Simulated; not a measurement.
**MoO₂F₂: two vibrations frozen in**

How does the energy of F2MoO2, SMILES [O]=[Mo](=[O])([F])[F] change over two coordinates at once? A grid of runs gives the map.

Program: an electronic-structure code. Level of theory: RKS PBE-D4/def2-SVP. These are calculated values, not measurements.

### Step 1. Starting geometry

SMILES `[O]=[Mo](=[O])([F])[F]`, 5 atoms, charge 0, spin multiplicity 1.

Atoms are counted from 1 here; the program's logs count them from 0.

Bond lengths: O1–Mo2 1.687 Å, Mo2–O3 1.687 Å, Mo2–F4 1.852 Å, Mo2–F5 1.852 Å. Angles: O1–Mo2–O3 106.2°, O1–Mo2–F4 109.5°, O1–Mo2–F5 109.5°, O3–Mo2–F4 109.5°, O3–Mo2–F5 109.5°, F4–Mo2–F5 112.5°.

As a file:

```xyz
5
charge 0, multiplicity 1
O     0.63356   -1.05191    1.17269
Mo    0.00807   -0.01524   -0.00180
O    -1.19261    0.89163    0.76056
F    -0.74521   -1.01259   -1.36833
F     1.34598    1.11452   -0.60453
```

This geometry comes from a loose relaxation at PBE in a small basis, which is not shown.

### Step 2. The minimum at this level

input.yaml reads:

```yaml
crystal:
  periodic: [false, false, false]
  atoms:
    - { symbol: O, position_ang: [0.633563, -1.051912, 1.172694] }
    - { symbol: Mo, position_ang: [0.008074, -0.015243, -0.0018] }
    - { symbol: O, position_ang: [-1.192612, 0.89163, 0.760564] }
    - { symbol: F, position_ang: [-0.745209, -1.012593, -1.368328] }
    - { symbol: F, position_ang: [1.345984, 1.114518, -0.60453] }
basis:
  gaussian: { orbitals: def2-SVP }
hamiltonian:
  xc: pbe
  dispersion: d4
output:
  forces: true
relax:
  f_tol: 0.003
  max_steps: 120
```

Run with:

```sh
dft run input.yaml --threads 1 --pin off --max-ram 2560MiB --backend cpu --events-out ev --progress --plain --runs-dir out
```

Log, cut to the lines that bear on the results:

```text
Warning: RAYON_NUM_THREADS=1 ignored (pool sized by the plan → 1); use --threads N
[...]
Functional definition: PBE
[...]
885 factors; their error is unknown
[...]
mean field -11373.65014927 eV, -417.9739336488 hartree, gradient 1.9e-5 eV, S^2 0.000000; 0 other end points of the search recorded, 0 dependent functions left out
[...]
reference -11373.65022016 eV, -417.9739362538 hartree; 24, 24 occupied and 63, 63 virtual orbitals, 885 factors
relax step   1: F+E_penalty+E_count = -11373.76450987 eV  Δ(F+E_penalty+E_count) = +0.000e0 eV  max|allowed force component| = 1.229e-2 eV/Å  Δτ_max = 0.0000 Å  (31 SCF iters, accepted)
[...]
relax step   2: F+E_penalty+E_count = -11373.76452250 eV  Δ(F+E_penalty+E_count) = -1.263e-5 eV  max|allowed force component| = 2.783e-3 eV/Å  Δτ_max = 0.0009 Å  (25 SCF iters, accepted)
885 factors; their error is unknown
[...]
mean field -11373.65015663 eV, -417.9739339192 hartree, gradient 1.0e-5 eV, S^2 0.000000; 1 other end points of the search recorded, 0 dependent functions left out
[...]
reference -11373.65022752 eV, -417.9739365243 hartree; 24, 24 occupied and 63, 63 virtual orbitals, 885 factors
Total energy: -11373.76459339 eV, -417.9781393924 hartree
Atom 0 at     0.634195    -1.052346     1.172202 Å, force     0.000955    -0.000998     0.000295 eV/Å
Atom 1 at     0.007923    -0.015205    -0.001366 Å, force     0.000958     0.000238    -0.002783 eV/Å
Atom 2 at    -1.192989     0.892143     0.759967 Å, force    -0.001341     0.001154     0.000190 eV/Å
Atom 3 at    -0.745124    -1.012473    -1.367930 Å, force     0.000525     0.000684     0.001429 eV/Å
Atom 4 at     1.345794     1.114281    -0.604273 Å, force    -0.001097    -0.001079     0.000869 eV/Å
Dipole moment:     0.064528     0.014552    -0.217234 e Å
```

It took 6.8 s on 1 thread of Arm Neoverse V2, shared host; peak memory 0.15 GiB.

The steps of the relaxation:

| step | energy from step 1 (eV) | largest force component (eV/Å) |
| --- | --- | --- |
| 1 | 0.0000 | 0.0123 |
| 2 | 0.0000 | 0.0028 |

Bonds that changed most:

| bond | before (Å) | after (Å) | change (Å) |
| --- | --- | --- | --- |
| Mo2–F5 | 1.852 | 1.852 | -0.000 |
| Mo2–F4 | 1.852 | 1.852 | -0.000 |
| O1–Mo2 | 1.687 | 1.687 | -0.000 |
| Mo2–O3 | 1.687 | 1.687 | -0.000 |

### Step 3. Reference: MoO2F2 by itself

input.yaml reads:

```yaml
crystal:
  periodic: [false, false, false]
  atoms:
    - { symbol: O, position_ang: [0.634195, -1.052346, 1.172202] }
    - { symbol: Mo, position_ang: [0.007923, -0.015205, -0.001366] }
    - { symbol: O, position_ang: [-1.192989, 0.892143, 0.759967] }
    - { symbol: F, position_ang: [-0.745124, -1.012473, -1.36793] }
    - { symbol: F, position_ang: [1.345794, 1.114281, -0.604273] }
basis:
  gaussian: { orbitals: def2-SVP }
hamiltonian:
  xc: pbe
  dispersion: d4
phonons: {}
```

Run with:

```sh
dft run input.yaml --threads 1 --pin off --max-ram 2560MiB --backend cpu --events-out ev --progress --plain --runs-dir out
```

Log, cut to the lines that bear on the results:

```text
Warning: RAYON_NUM_THREADS=1 ignored (pool sized by the plan → 1); use --threads N
[...]
[... 1 set-up line as earlier in the session ...]
[...]
885 factors; their error is unknown
[...]
mean field -11373.65015665 eV, -417.9739339199 hartree, gradient 1.8e-5 eV, S^2 0.000000; 0 other end points of the search recorded, 0 dependent functions left out
[...]
reference -11373.65022754 eV, -417.9739365251 hartree; 24, 24 occupied and 63, 63 virtual orbitals, 885 factors
[...]
885 factors; their error is unknown
mean field -11373.65014339 eV, -417.9739334327 hartree, gradient 1.1e-6 eV, S^2 0.000000; 0 other end points of the search recorded, 0 dependent functions left out
[...]
reference -11373.65021428 eV, -417.9739360380 hartree; 24, 24 occupied and 63, 63 virtual orbitals, 885 factors
[...]
885 factors; their error is unknown
[...]
885 factors; their error is unknown
mean field -11373.65015081 eV, -417.9739337054 hartree, gradient 3.0e-6 eV, S^2 0.000000; 0 other end points of the search recorded, 0 dependent functions left out
[...]
reference -11373.65022170 eV, -417.9739363106 hartree; 24, 24 occupied and 63, 63 virtual orbitals, 885 factors
Total energy: -11373.76459339 eV, -417.9781393926 hartree
Atom 0 at     0.634195    -1.052346     1.172202 Å, force     0.000943    -0.000980     0.000275 eV/Å
Atom 1 at     0.007923    -0.015205    -0.001366 Å, force     0.000987     0.000233    -0.002772 eV/Å
Atom 2 at    -1.192989     0.892143     0.759967 Å, force    -0.001343     0.001153     0.000190 eV/Å
Atom 3 at    -0.745124    -1.012473    -1.367930 Å, force     0.000526     0.000687     0.001432 eV/Å
Atom 4 at     1.345794     1.114281    -0.604273 Å, force    -0.001112    -0.001092     0.000875 eV/Å
Dipole moment:     0.064527     0.014551    -0.217234 e Å
Vibrations: 173.89 227.56 238.55 264.46 358.52 695.18 723.44 1012.79 1027.82 cm⁻¹, zero-point energy 0.292740 eV
```

Run time: 46 s. Hardware: 1 thread of Arm Neoverse V2, shared host; peak memory 0.12 GiB.

### Step 4. The grid

The axes are (1) normal mode 2 (228 cm⁻¹): 15 values from −3.24 amu½·Å; (2) normal mode 4 (264 cm⁻¹): 15 values from −2.789 amu½·Å.

Nothing else is relaxed (straight displacements along the two mass-weighted modes). Energies count from the relaxed molecule at the same level. Points are written as (first, second).

Displacement patterns for an amplitude of 1 (Å):

| atom | x1 | y1 | z1 | x2 | y2 | z2 |
| --- | --- | --- | --- | --- | --- | --- |
| O1 | -0.035 | 0.003 | 0.087 | 0.092 | 0.093 | 0.034 |
| Mo2 | 0.033 | -0.035 | 0.008 | -0.029 | -0.029 | -0.011 |
| O3 | 0.017 | 0.015 | -0.091 | 0.092 | 0.093 | 0.034 |
| F4 | -0.077 | 0.082 | -0.017 | 0.018 | 0.000 | -0.078 |
| F5 | -0.077 | 0.082 | -0.017 | -0.027 | -0.010 | 0.074 |

Below, 3 of the grid's runs; all are launched alike.

### Step 5. Grid point (1.85 amu½·Å, 1.195 amu½·Å)

input.yaml reads:

```yaml
crystal:
  periodic: [false, false, false]
  atoms:
    - { symbol: O, position_ang: [0.678823, -0.934197, 1.372871] }
    - { symbol: Mo, position_ang: [0.035223, -0.11579, -1.1e-05] }
    - { symbol: O, position_ang: [-1.050808, 1.032298, 0.632109] }
    - { symbol: F, position_ang: [-0.865725, -0.861127, -1.49294] }
    - { symbol: F, position_ang: [1.171203, 1.253409, -0.547423] }
basis:
  gaussian: { orbitals: def2-SVP }
hamiltonian:
  xc: pbe
  dispersion: d4
output:
  forces: true
```

Run with:

```sh
dft run input.yaml --threads 1 --pin off --max-ram 2560MiB --backend cpu --events-out ev --progress --plain --runs-dir out
```

Log, cut to the lines that bear on the results:

```text
Warning: RAYON_NUM_THREADS=1 ignored (pool sized by the plan → 1); use --threads N
[...]
[... 1 set-up line as earlier in the session ...]
[...]
885 factors; their error is unknown
[...]
mean field -11373.07926664 eV, -417.9529540989 hartree, gradient 1.8e-5 eV, S^2 0.000000; 0 other end points of the search recorded, 0 dependent functions left out
[...]
reference -11373.07933620 eV, -417.9529566554 hartree; 24, 24 occupied and 63, 63 virtual orbitals, 885 factors
Total energy: -11373.19252127 eV, -417.9571161300 hartree
Atom 0 at     0.678823    -0.934197     1.372871 Å, force    -0.636319     0.149539    -1.516849 eV/Å
Atom 1 at     0.035223    -0.115790    -0.000011 Å, force    -0.569573     2.530768     0.975566 eV/Å
Atom 2 at    -1.050808     1.032298     0.632109 Å, force     0.005145    -1.487796    -0.005962 eV/Å
Atom 3 at    -0.865725    -0.861127    -1.492940 Å, force     0.585357    -0.282587     0.850789 eV/Å
Atom 4 at     1.171203     1.253409    -0.547423 Å, force     0.615389    -0.909925    -0.303544 eV/Å
Dipole moment:     0.095357    -0.248047    -0.208295 e Å
```

Run time: 2.1 s. Hardware: 1 thread of Arm Neoverse V2, shared host; peak memory 0.11 GiB.

On the map this point reads 0.57 eV.

### Step 6. The run at (0.00 amu½·Å, 0.000 amu½·Å)

input.yaml reads:

```yaml
crystal:
  periodic: [false, false, false]
  atoms:
    - { symbol: O, position_ang: [0.634195, -1.052346, 1.172202] }
    - { symbol: Mo, position_ang: [0.007923, -0.015205, -0.001366] }
    - { symbol: O, position_ang: [-1.192989, 0.892143, 0.759967] }
    - { symbol: F, position_ang: [-0.745124, -1.012473, -1.36793] }
    - { symbol: F, position_ang: [1.345794, 1.114281, -0.604273] }
basis:
  gaussian: { orbitals: def2-SVP }
hamiltonian:
  xc: pbe
  dispersion: d4
output:
  forces: true
```

Run with:

```sh
dft run input.yaml --threads 1 --pin off --max-ram 2560MiB --backend cpu --events-out ev --progress --plain --runs-dir out
```

Log, cut to the lines that bear on the results:

```text
Warning: RAYON_NUM_THREADS=1 ignored (pool sized by the plan → 1); use --threads N
[...]
[... 1 set-up line as earlier in the session ...]
[...]
885 factors; their error is unknown
[...]
mean field -11373.65015665 eV, -417.9739339199 hartree, gradient 1.8e-5 eV, S^2 0.000000; 0 other end points of the search recorded, 0 dependent functions left out
[...]
reference -11373.65022754 eV, -417.9739365251 hartree; 24, 24 occupied and 63, 63 virtual orbitals, 885 factors
Total energy: -11373.76459339 eV, -417.9781393926 hartree
Atom 0 at     0.634195    -1.052346     1.172202 Å, force     0.000943    -0.000980     0.000275 eV/Å
Atom 1 at     0.007923    -0.015205    -0.001366 Å, force     0.000987     0.000233    -0.002772 eV/Å
Atom 2 at    -1.192989     0.892143     0.759967 Å, force    -0.001343     0.001153     0.000190 eV/Å
Atom 3 at    -0.745124    -1.012473    -1.367930 Å, force     0.000526     0.000687     0.001432 eV/Å
Atom 4 at     1.345794     1.114281    -0.604273 Å, force    -0.001112    -0.001092     0.000875 eV/Å
Dipole moment:     0.064527     0.014551    -0.217234 e Å
```

It took 2.2 s on 1 thread of Arm Neoverse V2, shared host; peak memory 0.11 GiB.

That is 0.00 eV from the zero.

### Step 7. Grid point (3.24 amu½·Å, 0.000 amu½·Å)

input.yaml reads:

```yaml
crystal:
  periodic: [false, false, false]
  atoms:
    - { symbol: O, position_ang: [0.520132, -1.041042, 1.453182] }
    - { symbol: Mo, position_ang: [0.115846, -0.130047, 0.022975] }
    - { symbol: O, position_ang: [-1.136366, 0.941935, 0.466031] }
    - { symbol: F, position_ang: [-0.99349, -0.748171, -1.423943] }
    - { symbol: F, position_ang: [1.097476, 1.378529, -0.660283] }
basis:
  gaussian: { orbitals: def2-SVP }
hamiltonian:
  xc: pbe
  dispersion: d4
output:
  forces: true
```

Run with:

```sh
dft run input.yaml --threads 1 --pin off --max-ram 2560MiB --backend cpu --events-out ev --progress --plain --runs-dir out
```

Log, cut to the lines that bear on the results:

```text
Warning: RAYON_NUM_THREADS=1 ignored (pool sized by the plan → 1); use --threads N
[...]
[... 1 set-up line as earlier in the session ...]
[...]
885 factors; their error is unknown
[...]
mean field -11372.47351052 eV, -417.9306929721 hartree, gradient 5.8e-5 eV, S^2 0.000000; 0 other end points of the search recorded, 0 dependent functions left out
[...]
reference -11372.47357907 eV, -417.9306954914 hartree; 24, 24 occupied and 63, 63 virtual orbitals, 885 factors
Total energy: -11372.58576037 eV, -417.9348180782 hartree
Atom 0 at     0.520132    -1.041042     1.453182 Å, force    -0.293639     1.065644    -2.164052 eV/Å
Atom 1 at     0.115846    -0.130047     0.022975 Å, force    -2.764978     2.762506    -0.123273 eV/Å
Atom 2 at    -1.136366     0.941935     0.466031 Å, force     1.079737    -1.371947     0.865481 eV/Å
Atom 3 at    -0.993490    -0.748171    -1.423943 Å, force     1.547437    -0.660750     0.914623 eV/Å
Atom 4 at     1.097476     1.378529    -0.660283 Å, force     0.431442    -1.795453     0.507221 eV/Å
Dipole moment:     0.313495    -0.261765    -0.129339 e Å
```

Wall time 2.3 s (1 thread of Arm Neoverse V2, shared host); peak memory 0.11 GiB.

Energy on the map's scale: 1.18 eV.

### Step 8. All points together

65 points were computed, 160 more follow by symmetry. Energies in eV, from the relaxed molecule at the same level:

```tsv
normal mode 4 (264 cm⁻¹) (amu½·Å) ↓, normal mode 2 (228 cm⁻¹) (amu½·Å) →	−3.24	−2.78	−2.31	−1.85	−1.39	−0.93	−0.46	0.00	0.46	0.93	1.39	1.85	2.31	2.78	3.24
2.789	2.85	2.40	2.02	1.73	1.50	1.34	1.25	1.22	1.25	1.34	1.50	1.73	2.02	2.40	2.85
2.390	2.38	1.95	1.60	1.33	1.12	0.97	0.88	0.86	0.88	0.97	1.12	1.33	1.60	1.95	2.38
1.992	1.99	1.59	1.26	1.01	0.81	0.68	0.60	0.57	0.60	0.68	0.81	1.01	1.26	1.59	1.99
1.593	1.69	1.31	1.00	0.76	0.58	0.45	0.38	0.35	0.38	0.45	0.58	0.76	1.00	1.31	1.69
1.195	1.46	1.10	0.80	0.57	0.40	0.28	0.21	0.19	0.21	0.28	0.40	0.57	0.80	1.10	1.46
0.797	1.30	0.95	0.67	0.45	0.28	0.17	0.10	0.08	0.10	0.17	0.28	0.45	0.67	0.95	1.30
0.398	1.21	0.86	0.59	0.37	0.21	0.10	0.04	0.02	0.04	0.10	0.21	0.37	0.59	0.86	1.21
0.000	1.18	0.83	0.56	0.35	0.19	0.08	0.02	0.00	0.02	0.08	0.19	0.35	0.56	0.83	1.18
−0.398	1.21	0.86	0.59	0.37	0.21	0.10	0.04	0.02	0.04	0.10	0.21	0.37	0.59	0.86	1.21
−0.797	1.30	0.95	0.67	0.45	0.28	0.17	0.10	0.08	0.10	0.17	0.28	0.45	0.67	0.95	1.30
−1.195	1.46	1.10	0.80	0.57	0.40	0.28	0.21	0.19	0.21	0.28	0.40	0.57	0.80	1.10	1.46
−1.593	1.69	1.31	1.00	0.76	0.58	0.45	0.38	0.35	0.38	0.45	0.58	0.76	1.00	1.31	1.69
−1.992	1.99	1.59	1.26	1.01	0.81	0.68	0.60	0.57	0.60	0.68	0.81	1.01	1.26	1.59	1.99
−2.390	2.38	1.95	1.60	1.33	1.12	0.97	0.88	0.86	0.88	0.97	1.12	1.33	1.60	1.95	2.38
−2.789	2.85	2.40	2.02	1.73	1.50	1.34	1.25	1.22	1.25	1.34	1.50	1.73	2.02	2.40	2.85
```

On the same grid, largest force on an atom (eV/Å):

```csv
"normal mode 4 (264 cm⁻¹) (amu½·Å) ↓, normal mode 2 (228 cm⁻¹) (amu½·Å) →",−3.24,−2.78,−2.31,−1.85,−1.39,−0.93,−0.46,0.00,0.46,0.93,1.39,1.85,2.31,2.78,3.24
2.789,7.7,7.2,6.8,6.4,6.1,5.8,5.7,5.6,5.7,5.8,6.1,6.4,6.8,7.2,7.7
2.390,6.8,6.3,5.8,5.3,5.0,4.7,4.6,4.5,4.6,4.7,5.0,5.3,5.8,6.3,6.8
1.992,6.0,5.4,4.8,4.3,4.0,3.7,3.5,3.4,3.5,3.7,4.0,4.3,4.8,5.4,6.0
1.593,5.3,4.6,4.0,3.5,3.0,2.7,2.5,2.5,2.5,2.7,3.0,3.5,4.0,4.6,5.3
1.195,4.7,4.0,3.3,2.8,2.3,1.9,1.7,1.6,1.7,1.9,2.3,2.8,3.3,4.0,4.7
0.797,4.3,3.5,2.9,2.3,1.8,1.4,1.1,1.0,1.1,1.4,1.8,2.3,2.9,3.5,4.3
0.398,4.0,3.2,2.6,2.0,1.4,1.0,0.6,0.4,0.6,1.0,1.4,2.0,2.6,3.2,4.0
0.000,3.9,3.2,2.5,1.9,1.3,0.9,0.4,0.0,0.4,0.9,1.3,1.9,2.5,3.2,3.9
−0.398,4.0,3.2,2.6,2.0,1.4,1.0,0.6,0.4,0.6,1.0,1.4,2.0,2.6,3.2,4.0
−0.797,4.3,3.5,2.9,2.3,1.8,1.4,1.1,1.0,1.1,1.4,1.8,2.3,2.9,3.5,4.3
−1.195,4.7,4.0,3.3,2.8,2.3,1.9,1.7,1.6,1.7,1.9,2.3,2.8,3.3,4.0,4.7
−1.593,5.3,4.6,4.0,3.5,3.0,2.7,2.5,2.5,2.5,2.7,3.0,3.5,4.0,4.6,5.3
−1.992,6.0,5.4,4.8,4.3,4.0,3.7,3.5,3.4,3.5,3.7,4.0,4.3,4.8,5.4,6.0
−2.390,6.8,6.3,5.8,5.3,5.0,4.7,4.6,4.5,4.6,4.7,5.0,5.3,5.8,6.3,6.8
−2.789,7.7,7.2,6.8,6.4,6.1,5.8,5.7,5.6,5.7,5.8,6.1,6.4,6.8,7.2,7.7
```

### Step 9. Outcome

| quantity | value |
| --- | --- |
| lowest point | (0.00 amu½·Å, 0.000 amu½·Å), 0.00 eV |
| highest computed point | (3.24 amu½·Å, −2.789 amu½·Å), 2.85 eV above the lowest |
| largest force on an atom (eV/Å) | 0.0 at (0.00 amu½·Å, 0.000 amu½·Å) to 7.7 at (3.24 amu½·Å, −2.789 amu½·Å); 0.0 at the lowest point |
| time for the whole task | 6 min on 1 thread, shared host |

In words: The lowest computed point is at (0.00 amu½·Å, 0.000 amu½·Å), which is the relaxed molecule at the same level itself. It is the only kind of minimum in the scanned range. The highest computed point, (3.24 amu½·Å, −2.789 amu½·Å), lies 2.85 eV above the lowest. Round the minimum the two coordinates are nearly uncoupled.
